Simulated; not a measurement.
This script for a scan of ordered alloys across composition of Y-Li mixtures with the program through its Python package holds a mistake.

`alloy_y.py`:
```python
'''Ordered Y-Li cells across composition, after relaxing atoms and volume at fixed cell shape.'''

from collections import Counter
import warnings

import dft as az
import numpy as np
import pandas as pd

CUTOFF_EV = 650
FUNCTIONAL = 'r2scan'
KSPACING = 0.33
SMEARING = 'fermi_dirac'
SMEARING_WIDTH = 0.1


def fcc(a_site, a):
    return (
        az.Lattice.fcc(a)
        .space_group(225)
        .atom(a_site, (0, 0, 0))
        .primitive()
    )

A_FIRST, A_LAST = 5.09, 4.42


def solve(name, crystal):
    calc = (
        crystal.calculation()
        .basis(CUTOFF_EV)
        .functional(FUNCTIONAL)
        .kpoints(spacing=KSPACING)
        .occupations(SMEARING, width=SMEARING_WIDTH)
        .band_table()
    )
    calc = calc.relax(force_tolerance=0.01, max_steps=30, fix_cell=['shape'])
    return calc.run()


def volume_per_atom(outcome):
    return abs(np.linalg.det(outcome.lattice.cell_ang)) / len(outcome.lattice.sites)


def counts(outcome):
    return Counter(site.symbol for site in outcome.lattice.sites)


def main() -> None:
    warnings.simplefilter('ignore', az.DeckWarning)

    # swap the mixed sites of the conventional cell one by one
    phases = {}
    for k in range(4 + 1):
        a = A_FIRST + (A_LAST - A_FIRST) * k / 4
        cell = fcc('Y', a).conventional().resolved()
        sites = [site.position for site in cell.sites if site.symbol == 'Y']
        for position in sites[:k]:
            cell = cell.substitution('Li', at=position, replaces='Y')
        phases[f'Y{4 - k}Li{k}'] = cell.resolved()

    done = {name: solve(name, crystal) for name, crystal in phases.items()}

    # mixing quantities against the straight line between the end members, both on this lattice
    x = {name: counts(o)['Li'] / (counts(o)['Y'] + counts(o)['Li']) for name, o in done.items()}
    first, last = min(x, key=x.get), max(x, key=x.get)
    energy = {name: o.report()['energy_sigma0_ev'] / len(o.lattice.sites) for name, o in done.items()}
    volume = {name: volume_per_atom(o) for name, o in done.items()}
    rows = []
    for name in sorted(done, key=x.get):
        line = lambda table: (1 - x[name]) * table[first] + x[name] * table[last]
        rows.append((name, x[name], 1000 * (energy[name] - line(energy)), volume[name], 100 * (volume[name] / line(volume) - 1)))
    print(pd.DataFrame(rows, columns=['cell', 'x(Li)', 'E_mix (meV/atom)', 'V (A^3/atom)', 'excess V (%)']).round(4).to_string(index=False))
    # a fit of these few cells to Omega x(1 - x); small periodic cells, not a random solution
    shape = np.array([row[1] * (1 - row[1]) for row in rows])
    print('Omega =', round(float(shape @ [row[2] for row in rows] / (shape @ shape)), 1), 'meV/atom')


if __name__ == '__main__':
    main()
```

`python alloy_y.py` gives:
```text
Traceback (most recent call last):
  File "alloy_y.py", line 80, in <module>
    main()
    ~~~~^^
  File "alloy_y.py", line 67, in main
    energy = {name: o.report()['energy_sigma0_ev'] / len(o.lattice.sites) for name, o in done.items()}
                    ~~~~~~~~^^
TypeError: 'dict' object is not callable
```

Find the fault and give the corrected script.

The fault: report is a dict, not a method. Mended:

```diff
--- before
+++ after
@@ -66,3 +66,3 @@
     first, last = min(x, key=x.get), max(x, key=x.get)
-    energy = {name: o.report()['energy_sigma0_ev'] / len(o.lattice.sites) for name, o in done.items()}
+    energy = {name: o.report['energy_sigma0_ev'] / len(o.lattice.sites) for name, o in done.items()}
     volume = {name: volume_per_atom(o) for name, o in done.items()}
```

The mended script runs so:

```console
$ python alloy_y.py
 cell  x(Li)  E_mix (meV/atom)  V (A^3/atom)  excess V (%)
Y4Li0   0.00            0.0000       33.3762        0.0000
Y3Li1   0.25          185.7580       30.4778        0.6911
Y2Li2   0.50          211.5044       26.9794       -0.6687
Y1Li3   0.75          239.6795       25.0249        4.0386
Y0Li4   1.00            0.0000       20.9459        0.0000
Omega = 998.7 meV/atom
```

Notes:
- Spin is left out of this run.
- For the metals among these phases the mesh is modest: differences between phases can be off by up to 40 meV an atom.
- Atoms and volume are relaxed with the cell's shape held, which in cells of lower than cubic symmetry can hide stresses and shift volumes.
- These are small ordered cells, with both end members on the same lattice, which need not be their own; they aren't random solutions. Differences under about 40 meV an atom lie within the error of mesh and functional.
- The cells are prototypes set up for this calculation and needn't exist.
- It ran for 82 s on 1 thread of Arm Neoverse V2, with other jobs on the host, peak memory 0.92 GiB.

(Lines on the test bed's own set-up are left out of the output.)
